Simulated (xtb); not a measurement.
# GFN2-xTB run of CH5O2Y (SMILES [CH3][Y]([OH])[OH])

What is the vertical singlet–triplet gap of CH5O2Y at GFN2-xTB? 

The calculation is run with xtb 6.7.1.

5 further runs of the same task are left out: 4 for a known fault of the program, 1 set aside as unsound or not needed.

**1. The molecule**

CH5O2Y has 9 atoms, charge 0, and is taken as a singlet. As SMILES, `[CH3][Y]([OH])[OH]`. Geometry: a GFN2-xTB relaxation, a rough one for these elements and not checked as a minimum. This is one conformer, not always the lowest.

Bond lengths: C1–Y2 2.338 Å, Y2–O3 1.981 Å, Y2–O4 1.983 Å, C1–H5 1.098 Å, C1–H6 1.091 Å, C1–H7 1.092 Å, O3–H8 0.966 Å, O4–H9 0.966 Å. Some angles: C1–Y2–O3 113.1°, C1–Y2–O4 113.6°, O3–Y2–O4 102.6°, Y2–C1–H5 104.2°, Y2–C1–H6 115.7°, Y2–C1–H7 113.7°, Y2–O3–H8 121.9°, Y2–O4–H9 122.9°, H5–C1–H6 107.4°, H5–C1–H7 107.5°.

**2. Energy and gradient at GFN2-xTB**

File coord:

```
$coord
      0.217526374206      2.367222121796     -2.416543973649  c
      0.608038277860      0.173817008943      1.398756380187  y
      2.341370668411     -3.123906256619      1.026215771978  o
     -2.679423774846     -0.797521116376      2.914108862263  o
     -1.093584508321      1.212372692515     -3.536206702490  h
     -0.587194598705      4.261502486382     -2.281787603702  h
      1.982114834859      2.506891779667     -3.477058274789  h
      2.052809489181     -4.500779608282      2.189304407163  h
     -2.841675659906     -2.099599108027      4.183211133039  h
$end
```

Command:

```sh
$ xtb coord --grad -c 0 > run.log
```

Output, shortened:

```text
* xtb version 6.7.1
[...]
          :  # basis functions                  27          :
[...]
          :  # electrons                        24          :
[...]
          :  Hamiltonian                  GFN2-xTB          :
[...]
          :  net charge                          0          :
          :  unpaired electrons                  0          :
[...]
   *** convergence criteria satisfied after 56 iterations ***
[...]
         ::                     SUMMARY                     ::
         :::::::::::::::::::::::::::::::::::::::::::::::::::::
         :: total energy             -14.037800965277 Eh    ::
         :: gradient norm              0.000308414252 Eh/a0 ::
         :: HOMO-LUMO gap              1.719824865837 eV    ::
         ::.................................................::
         :: SCC energy               -14.128306426706 Eh    ::
         :: -> isotropic ES            0.098302058970 Eh    ::
         :: -> anisotropic ES         -0.002344652835 Eh    ::
         :: -> anisotropic XC         -0.001043278652 Eh    ::
         :: -> dispersion             -0.003419043126 Eh    ::
         :: repulsion energy           0.090505461429 Eh    ::
         :: add. restraining           0.000000000000 Eh    ::
         :: total charge              -0.000000000000 e     ::
         :::::::::::::::::::::::::::::::::::::::::::::::::::::
[...]
        12        2.0000           -0.3925111             -10.6808 (HOMO)
        13                         -0.3293087              -8.9609 (LUMO)
[...]
     #   Z          covCN         q      C6AA      α(0)
     1   6 c        3.560    -0.207    25.661     7.388
     2  39 y        2.435     0.593   301.926    38.371
     3   8 o        1.494    -0.601    25.342     6.788
     4   8 o        1.494    -0.603    25.377     6.793
     5   1 h        0.947     0.086     1.918     2.165
     6   1 h        0.928     0.073     2.048     2.238
     7   1 h        0.929     0.076     2.019     2.222
     8   1 h        0.929     0.292     0.733     1.339
     9   1 h        0.917     0.290     0.738     1.343
[...]
     #   Z sym  total        # sym  WBO       # sym  WBO       # sym  WBO
 ---------------------------------------------------------------------------
     1   6 c    3.957 --     6 h    0.955     7 h    0.952     5 h    0.924
                             2 y    0.813     4 o    0.155     3 o    0.154
     2  39 y    2.799 --     3 o    0.892     4 o    0.888     1 c    0.813
     3   8 o    2.015 --     2 y    0.892     8 h    0.880     1 c    0.154
     4   8 o    2.013 --     2 y    0.888     9 h    0.882     1 c    0.155
     5   1 h    0.993 --     1 c    0.924
     6   1 h    0.994 --     1 c    0.955
     7   1 h    0.994 --     1 c    0.952
     8   1 h    0.915 --     3 o    0.880
     9   1 h    0.916 --     4 o    0.882
 ---------------------------------------------------------------------------
[...]
molecular dipole:
                 x           y           z       tot (Debye)
 q only:        0.310       0.657       0.075
   full:        0.557       0.603       0.847       2.999
molecular quadrupole (traceless):
[...]
          | TOTAL ENERGY              -14.037800965277 Eh   |
          | GRADIENT NORM               0.000308414252 Eh/α |
          | HOMO-LUMO GAP               1.719824865837 eV   |
           -------------------------------------------------
[...]
```

Standard error:

```text
normal termination of xtb
```

It took 0.061 s on 1 thread of Intel Xeon Platinum 8375C at 2.90GHz (Ice Lake), shared host.

**3. The triplet**

File in.coord:

```
$coord angs
     0.1151100     1.2526800    -1.2787800  C
     0.3217600     0.0919800     0.7401900  Y
     1.2390000    -1.6531000     0.5430500  O
    -1.4178900    -0.4220300     1.5420800  O
    -0.5787000     0.6415600    -1.8712800  H
    -0.3107300     2.2550900    -1.2074700  H
     1.0488900     1.3265900    -1.8399800  H
     1.0863000    -2.3817100     1.1585300  H
    -1.5037500    -1.1110600     2.2136600  H
$end
```

Command:

```sh
$ xtb in.coord --gfn2 --grad --json --uhf 2 -P 1 | tee run.log
```

Output, shortened:

```text
* xtb version 6.7.1
[...]
          :  # basis functions                  27          :
[...]
          :  # electrons                        24          :
[...]
          :  Hamiltonian                  GFN2-xTB          :
[...]
          :  net charge                          0          :
          :  unpaired electrons                  2          :
[...]
   *** convergence criteria satisfied after 30 iterations ***
[...]
         ::                     SUMMARY                     ::
         :::::::::::::::::::::::::::::::::::::::::::::::::::::
         :: total energy             -13.944255895502 Eh    ::
         :: gradient norm              0.031528823125 Eh/a0 ::
         :: HOMO-LUMO gap              0.135032721053 eV    ::
         ::.................................................::
         :: SCC energy               -14.034761356934 Eh    ::
         :: -> isotropic ES            0.076369456677 Eh    ::
         :: -> anisotropic ES         -0.004622325259 Eh    ::
         :: -> anisotropic XC         -0.000420500285 Eh    ::
         :: -> dispersion             -0.003299859415 Eh    ::
         :: repulsion energy           0.090505461431 Eh    ::
         :: add. restraining           0.000000000000 Eh    ::
         :: total charge               0.000000000001 e     ::
         :::::::::::::::::::::::::::::::::::::::::::::::::::::
[...]
        13        0.9202           -0.2769551              -7.5363 (HOMO)
        14        0.0585           -0.2719927              -7.4013 (LUMO)
[...]
     #   Z          covCN         q      C6AA      α(0)
     1   6 C        3.560    -0.128    23.957     7.138
     2  39 Y        2.435     0.295   320.871    39.556
     3   8 O        1.494    -0.529    23.672     6.561
     4   8 O        1.494    -0.533    23.758     6.572
     5   1 H        0.947     0.106     1.732     2.057
     6   1 H        0.928     0.091     1.870     2.138
     7   1 H        0.929     0.094     1.840     2.121
     8   1 H        0.929     0.303     0.699     1.308
     9   1 H        0.917     0.301     0.706     1.315
[...]
          | TOTAL ENERGY              -13.944255895502 Eh   |
          | GRADIENT NORM               0.031528823125 Eh/α |
          | HOMO-LUMO GAP               0.135032721053 eV   |
           -------------------------------------------------
[...]
```

Standard error:

```text
normal termination of xtb
```

Wall time 0.056 s (1 thread of Intel Xeon Platinum 8375C at 2.90GHz (Ice Lake), shared host).

**4. Results**

At GFN2-xTB:

| quantity | value |
| --- | --- |
| singlet: total energy | -14.03780 Eh |
| singlet: dipole moment | 3.00 D |
| singlet: HOMO energy | -10.68 eV |
| singlet: LUMO energy | -8.96 eV |
| singlet: HOMO–LUMO gap | 1.72 eV |
| singlet: dispersion energy | -8.98 kJ/mol |
| singlet: largest force on an atom | 0.010 eV/Å |
| singlet: mean polarisability (D4 model) | 68.6 bohr³ |
| triplet: total energy | -13.94426 Eh |
| triplet: dipole moment | 2.09 D |
| triplet: HOMO energy (partly filled) | -7.54 eV |
| triplet: LUMO energy | -7.40 eV |
| triplet: dispersion energy | -8.66 kJ/mol |
| triplet: largest force on an atom | 1.073 eV/Å |
| triplet: mean polarisability (D4 model) | 68.8 bohr³ |
| vertical energy of the triplet above the singlet | 2.545 eV |

What this shows: The method runs without spin polarisation, so open shells lack the exchange term that lowers high spin: such gaps come out too high and can have the wrong sign. At this shape the triplet lies 2.55 eV (59 kcal/mol) above the singlet.
